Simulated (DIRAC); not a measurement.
# NaRb at B3LYP/STO-3G

Aim: a point of an energy scan of NaRb. 

The calculation is run with DIRAC 26.1 (patched).

### Step 1. Starting point

NaRb has 2 atoms, charge 0, and is taken as a singlet.

Bond lengths: Rb1–Na2 3.748 Å.

### Step 2. A point of an energy scan at B3LYP/STO-3G

NaRb.mol

```
DIRAC
NaRb

C   2              A
       37.    1
Rb        0.00000000      0.00000000      0.00000000
LARGE BASIS STO-3G
       11.    1
Na        0.00000000      0.00000000      3.74777403
LARGE BASIS STO-3G
FINISH
```

dft.inp

```
! Kramers-restricted calculation
**DIRAC
.TITLE
 NaRb B3LYP
.WAVE FUNCTION
**HAMILTONIAN
.NONREL
.DFT
B3LYP-G
**INTEGRALS
.NUCMOD
 1
**WAVE FUNCTION
.SCF
**END OF INPUT
```

On the command line:

```bash
$ pam --inp=dft.inp --mol=NaRb.mol --noarch --mw=163 --aw=368
```

What it wrote:

```text
SCF - CYCLE
                                   -----------

* Convergence on norm of error vector (gradient).
  Desired convergence:1.000D-07
  Allowed convergence:1.000D-06

* ERGVAL - convergence in total energy
* FCKVAL - convergence in maximum change in total Fock matrix
* EVCVAL - convergence in error vector (gradient)
--------------------------------------------------------------------------------------------------------------------------------
           Energy               ERGVAL    FCKVAL    EVCVAL      Conv.acc    CPU          Integrals
--------------------------------------------------------------------------------------------------------------------------------
It.    1    -1713.591642839      0.00D+00  0.00D+00  0.00D+00               0.01473600s   Atom. scrpot
It.    2    -3069.081609309      1.36D+03 -1.52D+00  6.56D-01               0.13200000s   LL
It.    3    -3068.785442576     -2.96D-01  9.60D-01  7.13D-01   DIIS   2    0.06200000s   LL
It.    4    -3069.083926801      2.98D-01 -8.68D-01  3.11D-01   DIIS   3    0.06200000s   LL
It.    5    -3069.167584792      8.37D-02  2.26D-01  3.78D-02   DIIS   4    0.06200000s   LL
It.    6    -3069.168593744      1.01D-03  2.74D-02  5.87D-03   DIIS   5    0.06100000s   LL
It.    7    -3069.168621317      2.76D-05 -5.70D-03  1.11D-03   DIIS   6    0.06100000s   LL
It.    8    -3069.168622547      1.23D-06  1.22D-03  3.78D-04   DIIS   7    0.06100000s   LL
It.    9    -3069.168622661      1.14D-07 -2.18D-04  1.09D-04   DIIS   8    0.06200000s   LL
It.   10    -3069.168622670      9.52D-09 -7.83D-05  1.10D-05   DIIS   9    0.06100000s   LL
It.   11    -3069.168622671      1.21D-10 -8.28D-06  5.21D-07   DIIS   9    0.06100000s   LL
It.   12    -3069.168622671     -4.55D-13 -3.69D-07  8.72D-08   DIIS   9    0.06100000s   LL
--------------------------------------------------------------------------------------------------------------------------------
* Convergence after   12 iterations.
      No 2-ints    :    0.01500000s
      LL           :    0.06781818s

                                   TOTAL ENERGY
                                   ------------

   Charge of molecule : 0

   Electronic energy                        :    -3126.6361014906643

   Other contributions to the total energy
   Nuclear repulsion energy                 :       57.4674788200632

   Sum of all contributions to the energy
   Total energy                             :    -3069.1686226706011

                                   Eigenvalues
                                   -----------

* Boson symmetry A1
  * Closed shell, f = 1.0000
-537.6178028534932  ( 2)    -69.8777114057033  ( 2)    -64.7410020459448  ( 2)    -38.2296196393860  ( 2)    -10.0409365884349  ( 2)
  -7.8474618483472  ( 2)     -3.0525410821782  ( 2)     -3.0523482713425  ( 2)     -2.1762912826585  ( 2)     -1.0504547082996  ( 2)
  -0.9969385541381  ( 2)     -0.4677333454787  ( 2)      0.1336222432873  ( 2)
  * Virtual eigenvalues, f = 0.0000
   0.2202433202693  ( 2)      0.4164317274894  ( 2)      0.5877988246755  ( 2)

* Boson symmetry B1
  * Closed shell, f = 1.0000
 -64.7410535431203  ( 2)     -7.8476407295670  ( 2)     -3.0523969697447  ( 2)     -1.0523408545344  ( 2)     -0.4678099537269  ( 2)
  * Virtual eigenvalues, f = 0.0000
   0.4514094801358  ( 2)      0.5076880565570  ( 2)

* Boson symmetry B2
  * Closed shell, f = 1.0000
 -64.7410535431203  ( 2)     -7.8476407295670  ( 2)     -3.0523969697447  ( 2)     -1.0523408545344  ( 2)     -0.4678099537269  ( 2)
  * Virtual eigenvalues, f = 0.0000
   0.4514094801357  ( 2)      0.5076880565570  ( 2)

* Boson symmetry A2
  * Closed shell, f = 1.0000
  -3.0525410847226  ( 2)

* Occupation in fermion symmetry E1
  * Inactive orbitals
      A1   A1   B2   B1   A1   A1   A1   B2   B1   A1   A2   A1   B1   B2   A1   A1   B2   B1
      A1   A1   B2   B1   A1   A1
  * Virtual orbitals
      A1   A1   B2   B1   B2   B1   A1

* Occupation of subblocks
                       E1 :  A1   B1   B2   A2
  closed shells (f=1.0000):   13    5    5    1
 virtual shells (f=0.0000):    3    2    2    0
tot.num. of pos.erg shells:   16    7    7    1

* HOMO - LUMO gap:

    E(LUMO) :     0.22024332 au (symmetry A1 )
  - E(HOMO) :     0.13362224 au (symmetry A1 )
  ------------------------------------------
    gap     :     0.08662108 au

* INFO: E(LUMO) - E(HOMO) small or negative.

 * Closing HDF5 checkpoint file
    - Checkpoint file contains all required data, can be used for restarts
    - Checkpoint file closed

*****************************************************
********** E N D   of   D I R A C  output  **********
*****************************************************

>>>> Total WALL time used in DIRAC: 0s
```

Run time: 0.89 s. Hardware: 1 thread of Arm Neoverse V1, shared host; peak memory 0.073 GiB.

### Step 3. What came out

At B3LYP/STO-3G:

```
    quantity           value
total energy  -3069.16862 Eh
```

Relativity is left out although the molecule holds a heavy atom.
